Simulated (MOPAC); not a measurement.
# PM6-D3H4 run of C2H9InOSi (SMILES C[C](O)([SiH3])[InH2])

Aim: the adiabatic ionisation energy of C2H9InOSi at PM6-D3H4, from 2 runs. 

The results are computed with MOPAC 23.2.5.

8 further runs of the same task are left out: 8 set aside as unsound or not needed.

## (1) The structure to begin with

The species is C2H9InOSi (14 atoms), meant as a singlet with charge 0. SMILES: `C[C](O)([SiH3])[InH2]`. All atoms were displaced at random from a relaxed shape. The run starts from this shape.

Bond lengths: C1–C2 1.532 Å, C2–O3 1.450 Å, C2–Si4 1.860 Å, C2–In5 2.215 Å, C1–H6 1.095 Å, C1–H7 1.094 Å, C1–H8 1.104 Å, O3–H9 0.961 Å, Si4–H10 1.495 Å, Si4–H11 1.488 Å, Si4–H12 1.490 Å, In5–H13 1.715 Å, In5–H14 1.720 Å. Some angles: C1–C2–O3 110.7°, C1–C2–Si4 113.8°, C1–C2–In5 112.1°, O3–C2–Si4 111.5°, O3–C2–In5 94.0°, Si4–C2–In5 113.1°, C2–C1–H6 112.1°, C2–C1–H7 111.2°, C2–C1–H8 110.9°, C2–O3–H9 107.7°.

## (2) A geometry optimisation at PM6-D3H4

File input.mop:

```
PM6-D3H4 CYCLES=300 EF GNORM=0.02 DISP BONDS PRECISE AUX(PRECISION=9) THREADS=1
job C2H9InOSi

C     -1.265263 1    -0.192828 1     0.890611 1
C      0.044133 1     0.159834 1     0.176750 1
O      0.760789 1     1.190466 1     0.902439 1
Si     1.130057 1    -1.310183 1    -0.170363 1
In    -0.293041 1     1.431813 1    -1.605612 1
H     -1.895263 1     0.687618 1     1.053231 1
H     -1.846795 1    -0.918637 1     0.313652 1
H     -1.066168 1    -0.625425 1     1.886668 1
H      0.915848 1     0.866573 1     1.793944 1
H      1.549835 1    -1.977730 1     1.099168 1
H      2.368600 1    -0.887419 1    -0.879264 1
H      0.409722 1    -2.303987 1    -1.014915 1
H     -1.658131 1     2.466394 1    -1.515723 1
H      0.829667 1     1.462806 1    -2.908130 1
```

Launch:

```
$ mopac input.mop
```

input.out:

```text
MOPAC v23.2.5
PM6-D3H4 CALCULATION RESULTS
[...]
 *  GNORM      - EXIT WHEN GRADIENT NORM DROPS BELOW 0.020
[...]
           Empirical Formula: C2 H9 O Si In  =    14 atoms
      MOLECULAR POINT GROUP   :   C1
[...]
 CYCLE:     1 TIME:   0.016 TIME LEFT:  2.00D  GRAD.:   151.334 HEAT:  40.85831
[...]
 CYCLE:   110 TIME:   0.008 TIME LEFT:  2.00D  GRAD.:     0.017 HEAT:  29.03962
[...]
     SCF FIELD WAS ACHIEVED
[...]
                              SUM =         29.03962 KCAL/MOL = FINAL HEAT OF FORMATION
          TOTAL ENERGY            =       -783.64507 EV
          ELECTRONIC ENERGY       =      -2835.15966 EV
          CORE-CORE REPULSION     =       2051.51459 EV
          COSMO AREA              =        156.94 SQUARE ANGSTROMS
          COSMO VOLUME            =        159.17 CUBIC ANGSTROMS
          GRADIENT NORM           =          0.01680          =       0.00449 PER ATOM
          IONIZATION POTENTIAL    =          8.849389 EV
          HOMO LUMO ENERGIES (EV) =         -8.849  0.479
          NO. OF FILLED LEVELS    =         15
          MOLECULAR WEIGHT        =        191.9980         POINT GROUP:  C1
[...]
                             CARTESIAN COORDINATES
   1    C       -1.230418789    -0.180663765     0.879482639
   2    C        0.090814737     0.208703818     0.225159685
   3    O        0.723059165     1.259308617     0.990701703
   4   Si        1.153556779    -1.316175724    -0.204610364
   5   In       -0.304613851     1.396047169    -1.598735441
   6    H       -1.788075836     0.751504113     1.139030135
   7    H       -1.854900600    -0.789174233     0.187371680
   8    H       -1.064927091    -0.755914334     1.819626108
   9    H        0.883092158     0.971227278     1.912218325
  10    H        1.413145483    -2.158200251     0.992226135
  11    H        2.449033204    -0.885155639    -0.792743461
  12    H        0.390604959    -2.103752098    -1.210628789
  13    H       -1.750221229     2.524902926    -1.547021507
[...]
              NET ATOMIC CHARGES AND DIPOLE CONTRIBUTIONS
  ATOM NO.   TYPE          CHARGE      No. of ELECS.   s-Pop       p-Pop       d-Pop
    1          C          -0.494712        4.4947     1.09323     3.40148
    2          C          -0.159018        4.1590     1.15842     3.00060
    3          O          -0.549930        6.5499     1.81931     4.73062
    4         Si           0.153891        3.8461     1.23630     2.05116     0.55865
    5         In           0.218648        2.7814     1.11806     1.66329
    6          H           0.164343        0.8357     0.83566
    7          H           0.152786        0.8472     0.84721
    8          H           0.150138        0.8499     0.84986
    9          H           0.300102        0.6999     0.69990
   10          H          -0.006265        1.0063     1.00626
   11          H          -0.000138        1.0001     1.00014
   12          H          -0.009767        1.0098     1.00977
[...]
 DIPOLE           X         Y         Z       TOTAL
 POINT-CHG.    -0.980    -0.856    -2.490     2.810
 HYBRID        -0.116     0.173     1.924     1.935
 SUM           -1.096    -0.683    -0.566     1.410
[...]
 * JOB ENDED NORMALLY *
[...]
```

Wall time 0.85 s (1 thread of AMD EPYC 7R43 (Zen 3), shared host).

Steps, from the record of the run:

```
step  energy from the first frame kept (eV)  largest force (eV/Å)
   0                                 0.0000                3.7589
   5                                -0.4680                0.2991
  10                                -0.4940                0.1909
  15                                -0.5028                0.0713
  20                                -0.5076                0.0357
  25                                -0.5095                0.0308
  30                                -0.5107                0.0291
  35                                -0.5114                0.0132
  40                                -0.5118                0.0163
  45                                -0.5121                0.0111
  50                                -0.5122                0.0079
  55                                -0.5123                0.0083
  60                                -0.5124                0.0091
  65                                -0.5124                0.0043
  70                                -0.5125                0.0021
  75                                -0.5125                0.0032
  80                                -0.5125                0.0008
  85                                -0.5125                0.0007
  90                                -0.5125                0.0012
  95                                -0.5125                0.0010
 100                                -0.5125                0.0016
 105                                -0.5125                0.0010
 109                                -0.5125                0.0004
```

After the run. Bond lengths: C1–C2 1.525 Å, C2–O3 1.446 Å, C2–Si4 1.908 Å, C2–In5 2.212 Å, C1–H6 1.117 Å, C1–H7 1.113 Å, C1–H8 1.115 Å, O3–H9 0.979 Å, Si4–H10 1.486 Å, Si4–H11 1.487 Å, Si4–H12 1.488 Å, In5–H13 1.835 Å, In5–H14 1.836 Å. Some angles: C1–C2–O3 109.7°, C1–C2–Si4 112.0°, C1–C2–In5 109.6°, O3–C2–Si4 117.2°, O3–C2–In5 97.2°, Si4–C2–In5 110.1°, C2–C1–H6 108.6°, C2–C1–H7 111.0°, C2–C1–H8 111.4°, C2–O3–H9 110.9°.

## (3) The doublet cation: a geometry optimisation at PM6-D3H4

File calc.mop:

```
CHARGE=1 DOUBLET CYCLES=300 DISP UHF GNORM=0.05 PM6-D3H4 AUX(PRECISION=9) THREADS=1
job C2H9InOSi

C     -1.230419 1    -0.180664 1     0.879483 1
C      0.090815 1     0.208704 1     0.225160 1
O      0.723059 1     1.259309 1     0.990702 1
Si     1.153557 1    -1.316176 1    -0.204610 1
In    -0.304614 1     1.396047 1    -1.598735 1
H     -1.788076 1     0.751504 1     1.139030 1
H     -1.854901 1    -0.789174 1     0.187372 1
H     -1.064927 1    -0.755914 1     1.819626 1
H      0.883092 1     0.971227 1     1.912218 1
H      1.413145 1    -2.158200 1     0.992226 1
H      2.449033 1    -0.885156 1    -0.792743 1
H      0.390605 1    -2.103752 1    -1.210629 1
H     -1.750221 1     2.524903 1    -1.547022 1
H      0.797925 1     1.143152 1    -3.044416 1
```

Launch:

```
$ mopac calc.mop
```

calc.out:

```text
MOPAC v23.2.5
PM6-D3H4 CALCULATION RESULTS
[...]
 *  GNORM      - EXIT WHEN GRADIENT NORM DROPS BELOW 0.050
[...]
           Empirical Formula: C2 H9 O Si In  =    14 atoms
      MOLECULAR POINT GROUP   :   C1
[...]
 CYCLE:     1 TIME:   0.023 TIME LEFT:  2.00D  GRAD.:   140.368 HEAT:  215.8972
[...]
 CYCLE:   234 TIME:   0.008 TIME LEFT:  2.00D  GRAD.:     0.048 HEAT:  176.5606
[...]
     SCF FIELD WAS ACHIEVED
[...]
                              SUM =        176.56062 KCAL/MOL = FINAL HEAT OF FORMATION
          TOTAL ENERGY            =       -777.24518 EV
          ELECTRONIC ENERGY       =      -2797.28312 EV
          CORE-CORE REPULSION     =       2020.03795 EV
          COSMO AREA              =        164.07 SQUARE ANGSTROMS
          COSMO VOLUME            =        163.56 CUBIC ANGSTROMS
          GRADIENT NORM           =          0.04811          =       0.01286 PER ATOM
          IONIZATION POTENTIAL    =         12.914479 EV
          ALPHA SOMO LUMO (EV)    =        -12.914 -4.314
          BETA  SOMO LUMO (EV)    =        -14.935 -4.329
          NO. OF ALPHA ELECTRONS  =         15
          NO. OF BETA  ELECTRONS  =         14
          MOLECULAR WEIGHT        =        191.9980         POINT GROUP:  C1
[...]
                             CARTESIAN COORDINATES
   1    C       -1.133139469    -0.647161138     1.419250825
   2    C       -0.035305355    -0.264002540     0.520279797
   3    O        0.096598979     1.131285154     0.320315096
   4   Si        1.240575682    -1.516405114    -0.127024631
   5   In       -0.103359504     1.900975413    -1.782502420
   6    H       -2.102614530    -0.169619871     1.130431397
   7    H       -1.300571640    -1.761514393     1.405686585
   8    H       -0.895708269    -0.369762164     2.483172550
   9    H       -0.453190396     1.655956042     0.970061383
  10    H        1.752058215    -2.244677734     1.056359806
  11    H        2.281033399    -0.743600235    -0.843080480
  12    H        0.469259989    -2.375895509    -1.055262018
  13    H       -0.492639302     3.683062647    -1.469175483
[...]
              NET ATOMIC CHARGES AND DIPOLE CONTRIBUTIONS
  ATOM NO.   TYPE          CHARGE      No. of ELECS.   s-Pop       p-Pop       d-Pop
    1          C          -0.543214        4.5432     1.09370     3.44952
    2          C          -0.074955        4.0750     1.22467     2.85028
    3          O          -0.448938        6.4489     1.76316     4.68578
    4         Si           0.366077        3.6339     1.20824     1.90214     0.52354
    5         In           0.412823        2.5872     1.26828     1.31890
    6          H           0.181750        0.8182     0.81825
    7          H           0.210943        0.7891     0.78906
    8          H           0.200022        0.8000     0.79998
    9          H           0.348759        0.6512     0.65124
   10          H           0.008442        0.9916     0.99156
   11          H          -0.021311        1.0213     1.02131
   12          H          -0.005326        1.0053     1.00533
[...]
 DIPOLE           X         Y         Z       TOTAL
 POINT-CHG.    -0.699     0.021    -1.117     1.318
 HYBRID        -0.748     0.725     1.860     2.132
 SUM           -1.447     0.746     0.743     1.790
[...]
                    (S**2)  =    0.753382
[...]
 * JOB ENDED NORMALLY *
[...]
```

It took 2.2 s on 1 thread of AMD EPYC 7R43 (Zen 3), shared host.

Steps, from the record of the run:

```
step  energy from the first frame kept (eV)  largest force (eV/Å)
   0                                 0.0000                3.9894
  10                                -0.9110                0.3979
  20                                -1.4154                1.1488
  30                                -1.6181                0.2624
  40                                -1.6618                0.0684
  50                                -1.6671                0.0313
  60                                -1.6779                0.0653
  70                                -1.6838                0.0184
  80                                -1.6848                0.0143
  90                                -1.6854                0.0172
 100                                -1.6966                0.0772
 110                                -1.6989                0.1166
 120                                -1.7004                0.0230
 130                                -1.7011                0.0111
 140                                -1.7016                0.0226
 150                                -1.7027                0.0383
 160                                -1.7048                0.0160
 170                                -1.7049                0.0477
 180                                -1.7053                0.0179
 190                                -1.7056                0.0079
 200                                -1.7055                0.0383
 210                                -1.7057                0.0067
 220                                -1.7057                0.0031
 230                                -1.7058                0.0016
 233                                -1.7058                0.0010
```

After the run. Bond lengths: C1–C2 1.470 Å, C2–O3 1.416 Å, C2–Si4 1.901 Å, O3–In5 2.248 Å, C1–H6 1.119 Å, C1–H7 1.127 Å, C1–H8 1.125 Å, O3–H9 1.000 Å, Si4–H10 1.481 Å, Si4–H11 1.481 Å, Si4–H12 1.482 Å, In5–H13 1.851 Å, In5–H14 1.851 Å. Some angles: C1–C2–O3 114.4°, C1–C2–Si4 122.5°, O3–C2–Si4 122.6°, C2–O3–In5 117.5°, C2–C1–H6 112.2°, C2–C1–H7 111.2°, C2–C1–H8 110.9°, C2–O3–H9 112.0°, In5–O3–H9 112.3°, C2–Si4–H10 106.5°.

## (4) Results

At PM6-D3H4:

| quantity | value |
| --- | --- |
| run 1, PM6-D3H4: total energy at the end | -28.79843 Eh |
| run 1, PM6-D3H4: dipole moment | 1.41 D |
| run 1, PM6-D3H4: HOMO energy | -8.85 eV |
| run 1, PM6-D3H4: LUMO energy | 0.48 eV |
| run 1, PM6-D3H4: HOMO–LUMO gap | 9.33 eV |
| run 1, PM6-D3H4: dispersion energy | -6.00 kJ/mol |
| run 1, PM6-D3H4: heat of formation | 29.0 kcal/mol |
| doublet cation: total energy at the end | -28.56323 Eh |
| doublet cation: HOMO energy (over α and β) | -12.91 eV |
| doublet cation: LUMO energy (over α and β) | -4.33 eV |
| doublet cation: dispersion energy | -6.27 kJ/mol |
| doublet cation: heat of formation | 176.6 kcal/mol |
| doublet cation: ⟨S²⟩ | 0.753 |
| adiabatic ionisation energy (to the doublet cation, no zero-point term) | 6.397 eV |

In words: The adiabatic ionisation energy (to the doublet cation, no zero-point term) is 6.40 eV (148 kcal/mol). The second species lost a bond as it relaxed, so this leads to another structure. The optimisation (run 1, PM6-D3H4) took 109 steps and changed the energy by -0.513 eV. The optimisation (doublet cation) took 233 steps and changed the energy by -1.706 eV.
